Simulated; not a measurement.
# SrRh: the cost of one run

Method: DFT PBE, scalar-relativistic, plane waves, PAW.

**1. The structure to begin with**

Symmetry: Pmma, No. 51, orthorhombic system. The conventional cell has a = 5.129 Å, b = 3.394 Å, c = 5.236 Å, α = 90.00°, β = 90.00°, γ = 90.00°. Around Sr (site symmetry mm2) lie 8 Rh at 3.12 to 3.14 Å and 4 Sr at 3.23 to 3.39 Å. Around Rh (site symmetry mm2) lie 8 Sr at 3.12 to 3.14 Å and 4 Rh at 3.23 to 3.39 Å.

Coordinates:

```
CELL_PARAMETERS angstrom
5.12871 0.00000 0.00000
0.00000 3.39400 0.00000
0.00000 0.00000 5.23645
ATOMIC_POSITIONS crystal
Sr 0.75000 0.00000 0.68700
Sr 0.25000 0.00000 0.31300
Rh 0.75000 0.50000 0.18800
Rh 0.25000 0.50000 0.81200
```

(A quick probe on a coarse mesh, which set the mesh and smearing, is not shown.)

**3. Rough relaxation on the coarse mesh**

Contents of input.yaml:

```yaml
crystal:
  lattice:
    - [5.1287050559, 0.0, 0.0]
    - [0.0, 3.3939959929, 0.0]
    - [0.0, 0.0, 5.2364509605]
  atoms:
    - { symbol: Sr, position: [0.75, 0.0, 0.687] }
    - { symbol: Sr, position: [0.25, 0.0, 0.313] }
    - { symbol: Rh, position: [0.75, 0.5, 0.188] }
    - { symbol: Rh, position: [0.25, 0.5, 0.812] }
basis:
  ecutwfc: 420
kpoints:
  mp_grid: { grid: [4, 6, 4] }
hamiltonian:
  xc: pbe
scf:
  occupations: { method: gaussian, width: 0.1 }
  lower_state_search: "off"
output:
  forces: true
  stress: true
  eigenvalues: true
relax:
  adjacent_minimum: "off"
  f_tol: 0.04
  max_steps: 70
  cell: { stress_tol: 0.4 }
```

Run with:

```
$ dft run input.yaml --threads 1 --pin off --max-ram 2560MiB --backend cpu --events-out ev --progress --plain --runs-dir out
```

Q: Estimate wall time and peak memory on 1 thread of Arm Neoverse V1, shared host.

About 41 s, with a peak of 0.39 GiB.
